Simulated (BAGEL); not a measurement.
**doublet GaF+: levels of theory compared**

Wanted: a comparison of 3 runs (UHF/STO-3G, ROHF/6-31G*, UHF/def2-TZVPPD) of doublet GaF+. 

The results are computed with BAGEL 1.2.2.

16 further runs of the same task are left out: 7 that didn't finish, 9 set aside as unsound or not needed.

## Step 1: The structure to begin with

GaF+ has 2 atoms, charge +1, and is taken as a doublet. SMILES of the parent species: `[F][Ga]`. The coordinates come from a PBE0-D4/def2-TZVP relaxation. That shape belongs to the parent species and isn't relaxed for this state.

Bond lengths: F1–Ga2 1.787 Å.

## Step 2: A single-point energy at UHF/STO-3G (density fitting with cc-pvqz-jkfit) (run 1)

Input file job.json:

```json
{ "bagel": [

{
  "title": "molecule",
  "basis": "sto-3g",
  "df_basis": "cc-pvqz-jkfit",
  "angstrom": true,
  "geometry": [
    { "atom": "F", "xyz": [    0.000000,    0.000000,    0.006300 ] },
    { "atom": "Ga", "xyz": [    0.000000,    0.000000,    1.792850 ] }
  ]
},
{
  "title": "uhf",
  "charge": 1,
  "nopen": 1
},
{
  "title": "print",
  "file": "orbitals.molden",
  "orbitals": true
}

]}
```

Launch:

```
BAGEL_NUM_THREADS=1 BAGEL job.json > job.out
```

The log of the run:

```text
* using 1 threads per process

  ===============================================================
  ===============================================================

  *** Geometry ***

  { "atom" : "F", "xyz" : [      0.000000,      0.000000,      0.011905 ] },
  { "atom" : "Ga", "xyz" : [      0.000000,      0.000000,      3.387995 ] },

  Number of auxiliary basis functions:      324

  Since a DF basis is specified, we compute 2- and 3-index integrals:
    o Being stored without compression. Storage requirement is 0.001 GB

  Number of basis functions:       23
  Number of electrons      :       40

    * METHOD: MOLECULE                             0.06

  *** Open-shell HF ***

  === Nuclear Repulsion ===
    82.6399718882

      * DIIS with orbital gradients will be used.

  === UHF iteration (sto-3g) ===
      0      -1998.62590076          0.05849425           0.01
      1      -1998.61738222          0.08012140           0.01
      2      -1998.71854695          0.03525436           0.01
      3      -1998.77549197          0.00378227           0.01
      4      -1998.77687448          0.00150430           0.01
      5      -1998.77720196          0.00026837           0.01
      6      -1998.77721089          0.00010933           0.01
      7      -1998.77721487          0.00002740           0.01
      8      -1998.77721596          0.00001360           0.01
      9      -1998.77721652          0.00000482           0.01
     10      -1998.77721664          0.00000174           0.01
     11      -1998.77721668          0.00000086           0.01
     12      -1998.77721671          0.00000048           0.01
     13      -1998.77721672          0.00000013           0.01
     14      -1998.77721672          0.00000003           0.01
     15      -1998.77721672          0.00000001           0.01
     16      -1998.77721672          0.00000001           0.01
    * SCF iteration converged.

    * S^2 (UHF) is 0.7519

    * Permanent dipole moment:
           (    0.000000,    -0.000000,    -0.408161) a.u.

    * METHOD: UHF                                  0.29

    * METHOD: PRINT                                0.00

  ===============================================================
```

Run time: 0.48 s. Hardware: 1 thread of Arm Neoverse V1, shared host.

## Step 3: A single-point energy at ROHF/6-31G(d) (density fitting with cc-pvqz-jkfit, spherical functions) (run 2)

Input file hf.json:

```json
{ "bagel": [

{
  "title": "molecule",
  "basis": "6-31gs.json",
  "df_basis": "cc-pvqz-jkfit",
  "angstrom": true,
  "geometry": [
    { "atom": "F", "xyz": [       0.000000,       0.000000,       0.006300 ] },
    { "atom": "Ga", "xyz": [       0.000000,       0.000000,       1.792850 ] }
  ]
},

{
  "title": "rohf",
  "charge": 1,
  "nopen": 1
},

{
  "title": "print",
  "file": "orbitals.molden",
  "orbitals": true
}

]}
```

The basis set 6-31G* is read from a file made from the Basis Set Exchange's data (not shown).

Launch:

```
BAGEL_NUM_THREADS=1 BAGEL hf.json > hf.out
```

The log of the run:

```text
* using 1 threads per process

  ===============================================================
  ===============================================================

  *** Geometry ***

  { "atom" : "F", "xyz" : [      0.000000,      0.000000,      0.011905 ] },
  { "atom" : "Ga", "xyz" : [      0.000000,      0.000000,      3.387995 ] },

  Number of auxiliary basis functions:      324

  Since a DF basis is specified, we compute 2- and 3-index integrals:
    o Being stored without compression. Storage requirement is 0.005 GB

  Number of basis functions:       46
  Number of electrons      :       40

    * METHOD: MOLECULE                             0.09

  *** Open-shell HF ***

  === Nuclear Repulsion ===
    82.6399718882

      * DIIS with orbital gradients will be used.

  === ROHF iteration (6-31gs.json) ===
      0      -2021.93940067          0.05864063           0.03
      1      -2021.99132037          0.05575025           0.03
      2      -2022.04046674          0.04192915           0.03
      3      -2022.10997028          0.00184149           0.03
      4      -2022.11048945          0.00094272           0.03
      5      -2022.11068332          0.00042457           0.03
      6      -2022.11074724          0.00013101           0.03
      7      -2022.11076950          0.00005307           0.03
      8      -2022.11077443          0.00001762           0.03
      9      -2022.11077616          0.00001087           0.03
     10      -2022.11077617          0.00000139           0.03
     11      -2022.11077637          0.00000052           0.03
     12      -2022.11077637          0.00000022           0.03
     13      -2022.11077637          0.00000009           0.03
     14      -2022.11077638          0.00000004           0.03
     15      -2022.11077638          0.00000002           0.03
     16      -2022.11077638          0.00000001           0.03
    * SCF iteration converged.

    * S^2 (ROHF) is 0.7500

    * Permanent dipole moment:
           (    0.000000,    -0.000000,    -1.891400) a.u.

    * METHOD: ROHF                                 0.62

    * METHOD: PRINT                                0.01

  ===============================================================
```

It took 0.85 s on 1 thread of Arm Neoverse V1, shared host.

## Step 4: The energy at UHF/def2-TZVPPD (density fitting with cc-pvqz-jkfit) (run 3)

Input file input.json:

```json
{ "bagel" : [

{
  "title" : "molecule",
  "basis" : "def2-tzvppd.json",
  "df_basis" : "cc-pvqz-jkfit",
  "angstrom" : true,
  "geometry" : [
    { "atom" : "F", "xyz" : [       0.000000,       0.000000,       0.006300 ] },
    { "atom" : "Ga", "xyz" : [       0.000000,       0.000000,       1.792850 ] }
  ]
},

{ "title" : "uhf", "charge" : 1, "nopen" : 1 },

{ "title" : "print", "file" : "orbitals.molden", "orbitals" : true }

]}
```

The basis set def2-TZVPPD is read from a file made from the Basis Set Exchange's data (not shown).

Launch:

```
BAGEL_NUM_THREADS=1 BAGEL input.json > input.out
```

The log of the run:

```text
* using 1 threads per process

  ===============================================================
  ===============================================================

  *** Geometry ***

  { "atom" : "F", "xyz" : [      0.000000,      0.000000,      0.011905 ] },
  { "atom" : "Ga", "xyz" : [      0.000000,      0.000000,      3.387995 ] },

  Number of auxiliary basis functions:      324

  Since a DF basis is specified, we compute 2- and 3-index integrals:
    o Being stored without compression. Storage requirement is 0.023 GB

  Number of basis functions:       94
  Number of electrons      :       40

    * METHOD: MOLECULE                             0.13

  *** Open-shell HF ***

  === Nuclear Repulsion ===
    82.6399718882

      * DIIS with orbital gradients will be used.

  === UHF iteration (def2-tzvppd.json) ===
      0      -2022.24819241          0.04762585           0.08
      1      -2022.29234925          0.04898748           0.08
      2      -2022.35176202          0.03735950           0.08
      3      -2022.44546019          0.00147923           0.08
      4      -2022.44634277          0.00076486           0.08
      5      -2022.44653000          0.00035983           0.08
      6      -2022.44659894          0.00013636           0.08
      7      -2022.44661853          0.00007848           0.08
      8      -2022.44662955          0.00003396           0.08
      9      -2022.44663236          0.00002654           0.08
     10      -2022.44663398          0.00000490           0.08
     11      -2022.44663407          0.00000165           0.08
     12      -2022.44663409          0.00000080           0.08
     13      -2022.44663409          0.00000028           0.08
     14      -2022.44663409          0.00000009           0.07
     15      -2022.44663409          0.00000003           0.07
     16      -2022.44663409          0.00000002           0.07
     17      -2022.44663409          0.00000001           0.07
    * SCF iteration converged.

    * S^2 (UHF) is 0.7629

    * Permanent dipole moment:
           (    0.000000,    -0.000000,    -1.873786) a.u.

    * METHOD: UHF                                  1.54

    * METHOD: PRINT                                0.02

  ===============================================================
```

It took 1.8 s on 1 thread of Arm Neoverse V1, shared host.

## Step 5: All runs side by side

```csv
run,level,energy (Eh),⟨S²⟩,wall time
1,UHF/STO-3G (density fitting with cc-pvqz-jkfit),-1998.777217,0.752,0.48 s
2,"ROHF/6-31G* (density fitting with cc-pvqz-jkfit, spherical functions)",-2022.110776,0.750,0.85 s
3,UHF/def2-TZVPPD (density fitting with cc-pvqz-jkfit),-2022.446634,0.763,1.8 s
```

## Step 6: Summary of results

| quantity | value |
| --- | --- |
| run 3: total energy | -2022.44663 Eh |
| run 3: ⟨S²⟩ | 0.763 |

**Reading.** In run 1 the basis is minimal, so the values are rough. All runs together took 3.2 s, the longest 1.8 s.
